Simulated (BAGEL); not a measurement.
**BeH2O2 (SMILES [OH][Be][OH]) at RI-MP2/def2-TZVP (density fitting with qzvpp-jkfit)**

Aim: the energy change on altering one bond length of BeH2O2 at RI-MP2/def2-TZVP (density fitting with qzvpp-jkfit), from 2 runs. 

The calculation is run with BAGEL 1.2.2.

9 further runs of the same task are left out: 2 that didn't finish, 7 set aside as unsound or not needed. Runs told in other sessions of the task aren't counted.

### Step 1. Starting point

BeH2O2: 5 atoms, total charge 0, spin state singlet. As SMILES, `[OH][Be][OH]`. Geometry: a GFN2-xTB relaxation, a rough one for these elements and not checked as a minimum.

Bond lengths: Be1–O2 1.385 Å, Be1–O4 1.384 Å, O2–H3 0.939 Å, O4–H5 0.939 Å. Angles: O2–Be1–O4 179.6°, Be1–O2–H3 178.5°, Be1–O4–H5 178.3°.

### Step 2. The energy at RI-MP2/def2-TZVP (density fitting with qzvpp-jkfit)

File mp2.json:

```json
{ "bagel" : [

{
  "title" : "molecule",
  "basis" : "def2-tzvp.json",
  "df_basis" : "qzvpp-jkfit",
  "angstrom" : true,
  "geometry" : [
    { "atom" : "Be", "xyz" : [    0.002550,   -0.004700,    0.001640 ] },
    { "atom" : "O", "xyz" : [   -0.177660,    0.408560,    1.311130 ] },
    { "atom" : "H", "xyz" : [   -0.310140,    0.709990,    2.190770 ] },
    { "atom" : "O", "xyz" : [    0.185700,   -0.425820,   -1.304360 ] },
    { "atom" : "H", "xyz" : [    0.299550,   -0.688030,   -2.199180 ] }
  ]
},
{ "title" : "hf" },
{ "title" : "mp2", "ncore" : 2 }

]}
```

The basis set def2-TZVP is read from a file made from the Basis Set Exchange's data (not shown).

Launch:

```
$ BAGEL_NUM_THREADS=1 BAGEL mp2.json > mp2.out
```

Output:

```text
* using 1 threads per process

  ===============================================================
  ===============================================================

  *** Geometry ***

  { "atom" : "Be", "xyz" : [      0.004819,     -0.008882,      0.003099 ] },
  { "atom" : "O", "xyz" : [     -0.335729,      0.772067,      2.477677 ] },
  { "atom" : "H", "xyz" : [     -0.586080,      1.341687,      4.139955 ] },
  { "atom" : "O", "xyz" : [      0.350922,     -0.804683,     -2.464883 ] },
  { "atom" : "H", "xyz" : [      0.566067,     -1.300188,     -4.155848 ] },

  Number of auxiliary basis functions:      241

  Since a DF basis is specified, we compute 2- and 3-index integrals:
    o Being stored without compression. Storage requirement is 0.017 GB

  Number of basis functions:       93
  Number of electrons      :       22

    * METHOD: MOLECULE                             0.18

  *** RHF ***

  === Nuclear Repulsion ===
    49.9213477146

      * DIIS with orbital gradients will be used.

  === RHF iteration (def2-tzvp.json) ===
      0       -165.34758645          0.03663246           0.04
      1       -165.54914269          0.02570421           0.04
      2       -165.71252141          0.00129755           0.04
      3       -165.71327271          0.00020279           0.04
      4       -165.71329457          0.00003197           0.05
      5       -165.71329514          0.00000498           0.04
      6       -165.71329516          0.00000131           0.04
      7       -165.71329516          0.00000048           0.04
      8       -165.71329516          0.00000016           0.04
      9       -165.71329516          0.00000003           0.04
     10       -165.71329516          0.00000001           0.04
    * SCF iteration converged.

    * Permanent dipole moment:
           (    0.016204,    -0.035658,     0.014900) a.u.

    * METHOD: HF                                   0.64

  *** RHF ***

  === Nuclear Repulsion ===
    49.9213477146

      * DIIS with orbital gradients will be used.

  === RHF iteration (def2-tzvp.json) ===
      0       -165.71329516          0.00000000           0.04
    * SCF iteration converged.

    * Permanent dipole moment:
           (    0.016204,    -0.035658,     0.014900) a.u.

  === DF-MP2 calculation ===

    * freezing 2 orbitals
    * 3-index integral transformation done
    * assembly done

      MP2 correlation energy:   -0.5486835999      0.05

      MP2 total energy:       -166.2619787577

    * METHOD: MP2                                  0.16

  ===============================================================
```

Wall time 1.4 s (1 thread of AMD EPYC, shared host); peak memory 0.081 GiB.

### Step 3. The distorted shape, same level

File input.json:

```json
{ "bagel": [

{
  "title": "molecule",
  "basis": "def2-tzvp.json",
  "df_basis": "qzvpp-jkfit",
  "angstrom": true,
  "geometry": [
    { "atom": "Be", "xyz": [      -0.014530,       0.034638,       0.135885 ] },
    { "atom": "O", "xyz": [      -0.194740,       0.447898,       1.445375 ] },
    { "atom": "H", "xyz": [      -0.327220,       0.749328,       2.325015 ] },
    { "atom": "O", "xyz": [       0.168620,      -0.386482,      -1.170115 ] },
    { "atom": "H", "xyz": [       0.299550,      -0.688030,      -2.199180 ] }
  ]
},

{
  "title": "hf"
},

{
  "title": "mp2",
  "ncore": 2
}

]}
```

The basis set def2-TZVP is read from a file made from the Basis Set Exchange's data (not shown).

Launch:

```
$ BAGEL_NUM_THREADS=1 BAGEL input.json > input.out
```

Output:

```text
* using 1 threads per process

  ===============================================================
  ===============================================================

  *** Geometry ***

  { "atom" : "Be", "xyz" : [     -0.027458,      0.065456,      0.256785 ] },
  { "atom" : "O", "xyz" : [     -0.368005,      0.846405,      2.731363 ] },
  { "atom" : "H", "xyz" : [     -0.618356,      1.416025,      4.393642 ] },
  { "atom" : "O", "xyz" : [      0.318646,     -0.730345,     -2.211197 ] },
  { "atom" : "H", "xyz" : [      0.566067,     -1.300188,     -4.155848 ] },

  Number of auxiliary basis functions:      241

  Since a DF basis is specified, we compute 2- and 3-index integrals:
    o Being stored without compression. Storage requirement is 0.017 GB

  Number of basis functions:       93
  Number of electrons      :       22

    * METHOD: MOLECULE                             0.15

  *** RHF ***

  === Nuclear Repulsion ===
    49.2362154706

      * DIIS with orbital gradients will be used.

  === RHF iteration (def2-tzvp.json) ===
      0       -165.31973569          0.03665653           0.04
      1       -165.51332023          0.02652378           0.04
      2       -165.69116582          0.00142783           0.04
      3       -165.69201381          0.00047470           0.04
      4       -165.69208025          0.00017742           0.04
      5       -165.69209065          0.00001832           0.04
      6       -165.69209088          0.00000349           0.04
      7       -165.69209088          0.00000108           0.04
      8       -165.69209089          0.00000029           0.04
      9       -165.69209089          0.00000007           0.04
     10       -165.69209089          0.00000004           0.04
     11       -165.69209089          0.00000001           0.04
    * SCF iteration converged.

    * Permanent dipole moment:
           (    0.001736,    -0.002341,     0.126352) a.u.

    * METHOD: HF                                   0.60

  *** RHF ***

  === Nuclear Repulsion ===
    49.2362154706

      * DIIS with orbital gradients will be used.

  === RHF iteration (def2-tzvp.json) ===
      0       -165.69209089          0.00000000           0.03
    * SCF iteration converged.

    * Permanent dipole moment:
           (    0.001736,    -0.002341,     0.126352) a.u.

  === DF-MP2 calculation ===

    * freezing 2 orbitals
    * 3-index integral transformation done
    * assembly done

      MP2 correlation energy:   -0.5548195936      0.05

      MP2 total energy:       -166.2469104790

    * METHOD: MP2                                  0.14

  ===============================================================
```

Wall time 1.3 s (1 thread of AMD EPYC, shared host); peak memory 0.081 GiB.

### Step 4. Outcome

Level: RI-MP2/def2-TZVP (density fitting with qzvpp-jkfit), 2 core orbitals frozen.

| quantity | value |
| --- | --- |
| first shape: total energy | -166.26198 Eh |
| first shape: correlation energy (2 core orbitals frozen) | -548.7 mEh |
| distorted shape: total energy | -166.24691 Eh |
| distorted shape: correlation energy (2 core orbitals frozen) | -554.8 mEh |
| energy change with the O4–H5 bond stretched from 0.939 to 1.080 Å | 0.410 eV |

What this shows: With the O4–H5 bond stretched from 0.939 to 1.080 Å the energy rises by 0.41 eV (39.6 kJ/mol). The first shape isn't relaxed at this level, so the change isn't measured from a minimum.
